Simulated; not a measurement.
**TaH (singlet): the correlation ladder at distance Ta1–H2 = 3.847 Å, def2-SVP**

The task here is to estimate one member of a computed series from the others.

The runs use an electronic-structure code, Gaussian basis; def2-SVP, core rule «outside noble gas», up to 4 orbitals frozen.

Plan: UHF; CCSD(T) on RHF; CCSD(T) on UHF; CISD; CCSDT(Q) on RHF; CCSDT(Q) on UHF; CASSCF and MRCISD+Q, 2 electrons in 2 orbitals; CASSCF and NEVPT2, 2 electrons in 2 orbitals; CASSCF and MRCISD+Q, 6 electrons in 7 orbitals; CASSCF and NEVPT2, 6 electrons in 7 orbitals.

26 further runs of the same task are left out: 2 for a known fault of the program, 20 that didn't finish, 4 set aside as unsound or not needed.

**What is computed**

The geometry derives from a PBE0/def2-TZVP stationary point (not a proven minimum). One bond is set to the value named and the two fragments are kept rigid. No spin-orbit coupling is included. Elements past krypton take def2 core potentials.

2 atoms, charge 0, spin multiplicity 1.

Atoms are counted from 1 here; the program's logs count them from 0.

No contacts short enough for the rule that draws bonds.

Set-up of the first run:

in.yaml

```yaml
crystal:
  periodic: [false, false, false]
  atoms:
    - {symbol: Ta, position_ang: [0.000000, 0.000000, 0.000000]}
    - {symbol: H, position_ang: [0.000000, 0.000000, 3.847000]}
basis:
  gaussian: {orbitals: def2-SVP}
magnetization: {spin_polarized: true, initial_magnetization: 0}
hamiltonian: {xc: hf}
output: {orbitals: {seedname: orbitals}}
```

On the command line:

```console
dft run in.yaml --threads 1 --pin off --events-out ev --progress --plain --max-ram 2393MiB
```

Among the steps run: UHF; CCSD(T) on RHF; CCSD(T) on UHF; CISD; CCSDT(Q) on RHF; CCSDT(Q) on UHF; CASSCF and MRCISD+Q, 2 electrons in 2 orbitals; CASSCF and NEVPT2, 2 electrons in 2 orbitals; CASSCF and MRCISD+Q, 6 electrons in 7 orbitals; CASSCF and NEVPT2, 6 electrons in 7 orbitals.

One of the session's tables, all rows but one given; the rest of the session is left out.

| method | from RCCSDT(Q) (kcal/mol) |
| --- | --- |
| RHF | ? |
| RMP2 | +73.30 |
| UMP2 | +8.01 |
| CISD | +40.89 |
| RCCSD | +19.69 |
| UCCSD | -8.75 |
| RCCSD(T) | -23.01 |
| UCCSD(T) | -14.75 |
| RCCSDT | +6.25 |
| RCCSDT(Q) | 0 |
| CASSCF pair | +61.27 |
| NEVPT2 pair | +23.20 |
| MRCISD pair | +13.08 |
| MRCISD+Q pair | +6.92 |
| CASSCF valence | +44.00 |
| NEVPT2 valence | +16.38 |
| MRCISD valence | +4.61 |
| MRCISD+Q valence | +2.09 |

Estimate the missing values for RHF.

As computed: from RCCSDT(Q) (kcal/mol): +131.23. In the column «from RCCSDT(Q) (kcal/mol)» it is the highest.

Not comparable, so not listed: CCSDT(Q) on UHF (they don't share determinant, frozen orbitals or solution with the rows shown, or repeat one).

Caveats from the session: The determinant is far from a pure spin state, so its energy mixes those of several spin states (harmless only where they are near-degenerate, as at dissociation). The report flags that the cluster equations may have other roots. Left out of the table: UHF (another determinant or state than the rows shown). The program flags RCCSD(T), UCCSD(T), RCCSDT(Q) as in doubt, so the zero of the table is itself unsure. Warnings: restricted reference is unstable; spin contamination; coupled cluster took another determinant than the lowest; large T1 diagnostic. Restricted and unrestricted rows rest on different reference determinants; where their highest levels disagree by more than a few hundredths of an eV, they describe different states and don't form one ladder. Warnings in the runs' records: large orbital response.

Cost: 10 timed runs behind this (inputs of 2 atoms) needed 1.2 to 61 s of wall time each (median 3.2 s), on one thread of Arm Neoverse V2. Of these: CCSD(T)/def2-SVP (2 runs), 7.5 to 31 s each; CCSDT(Q)/def2-SVP (2 runs), 14 to 61 s each. This isn't a like-for-like benchmark. The hosts were shared, so the times are rough. The program was a development build.
